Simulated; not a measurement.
**Fe3Co: one candidate structure**

Where does Fe3Co go from the start given, BiF3 (D0_3) type (Fm-3m, No. 225)?

Computed with an electronic-structure code (DFT r2SCAN, scalar-relativistic, plane waves, PAW, unless a step's input says otherwise).

**1. The starting structure**

The structure is cubic, space group Fm-3m (No. 225). The conventional cell has a = 5.808 Å, b = 5.808 Å, c = 5.808 Å, α = 90.00°, β = 90.00°, γ = 90.00°. Fe (site symmetry m-3m) is surrounded by 8 Fe at 2.51 Å. Fe (site symmetry -43m) is surrounded by 4 Fe at 2.51 Å and 4 Co at 2.51 Å. Around Co (site symmetry m-3m) lie 8 Fe at 2.51 Å.

Structure file:

```xyz
4
Lattice="0.0000 2.9040 2.9040 2.9040 0.0000 2.9040 2.9040 2.9040 0.0000" Properties=species:S:1:pos:R:3 pbc="T T T"
Fe    2.9040    2.9040    2.9040
Fe    1.4520    1.4520    1.4520
Fe    4.3560    4.3560    4.3560
Co    0.0000    0.0000    0.0000
```

This is candidate A: BiF3 (D0_3) type (Fm-3m, No. 225).

**2. A first look at the start (candidate A)**

Contents of input.yaml:

```yaml
crystal:
  lattice:
    - [0.0, 2.9039827225, 2.9039827225]
    - [2.9039827225, 0.0, 2.9039827225]
    - [2.9039827225, 2.9039827225, 0.0]
  atoms:
    - { symbol: Fe, position: [0.5, 0.5, 0.5], spin: 4.0 }
    - { symbol: Fe, position: [0.25, 0.25, 0.25], spin: 4.0 }
    - { symbol: Fe, position: [0.75, 0.75, 0.75], spin: 4.0 }
    - { symbol: Co, position: [0.0, 0.0, 0.0], spin: 3.0 }
basis:
  ecutwfc: 500
kpoints:
  mp_grid: { grid: [6, 6, 6] }
hamiltonian:
  xc: r2scan
scf:
  occupations: { method: gaussian, width: 0.1 }
  lower_state_search: "off"
output:
  forces: true
  stress: true
  eigenvalues: true
  populations: true
magnetization:
  spin_polarized: true
```

Launch:

```console
> dft run input.yaml --threads 1 --pin off --max-ram 3072MiB --backend cpu --events-out ev --progress --plain --runs-dir out
```

Standard output (excerpt; [...] marks lines left out):

```text
[...]
this state was not tested for a lower state beside it, because the mixer in use, unlike msr1, does not test its closes by its own steps (another_mixer; see scf.mixing.algorithm and scf.lower_state_search)
SCF converged after 17 iterations
Magnetization: 9.9821 μB (37.4910 up, 27.5090 down)
Absolute magnetization: 11.3383 μB (∫|ρ↑−ρ↓|, with the PAW one-centre terms)
Spin contamination: 0.4675 ħ² per cell (⟨S²⟩ above its minimum at these occupations)
Per-site moments (μB) at R_I (Å): [(2.7275337532456674, 1.0374056590573897), (2.9464224453927037, 1.0374056590573897), (2.946422445392703, 1.0374056590573897), (1.9828169920171896, 1.0374056590573897)]
[...]
--- Forces (eV/Å), atoms counted from 1 ---
  atom   1  Fe     0.00000000     0.00000000     0.00000000
  atom   2  Fe     0.00000000     0.00000000    -0.00000000
  atom   3  Fe    -0.00000000     0.00000000    -0.00000000
  atom   4  Co    -0.00000000     0.00000000    -0.00000000
[...]
--- Stress (GPa, compression-positive) ---
      -11.456172      -0.000000      -0.000000
       -0.000000     -11.456172      -0.000000
        0.000000      -0.000000     -11.456172
  P = ⅓ Tr σ = -11.4562 GPa (-114.562 kbar)
--- Band table (eV; the first three rows and the last of 32) ---
[...]
--- Löwdin populations: 4 sites ---
  site symbol       q [e]    m [muB]
     0     Fe     15.7901     2.7506
     1     Fe     15.6956     2.9513
     2     Fe     15.6956     2.9513
     3     Co     16.7197     1.9281
  spilling = 0.016906 (of n_electrons = 65.000000)
```

Wall time 13 s (1 thread of Intel Xeon Platinum 8488C (Sapphire Rapids), shared host); peak memory 0.54 GiB.

Site by site:

```
atom  moment in the atom's sphere (μB)  Löwdin electrons
 Fe1                              2.73             15.79
 Fe2                              2.95             15.70
 Fe3                              2.95             15.70
 Co4                              1.98             16.72
```

The Löwdin counts miss 1.10 of the 65 electrons, which the atomic orbitals do not span, so they are no charges.

The probe gives pressure -11.5 GPa, largest force 0.00 eV/Å, gap on this mesh none (metal). Stress or forces are large, so a loose relaxation on a coarse mesh comes first.

(Continued in part 2 of 4.)
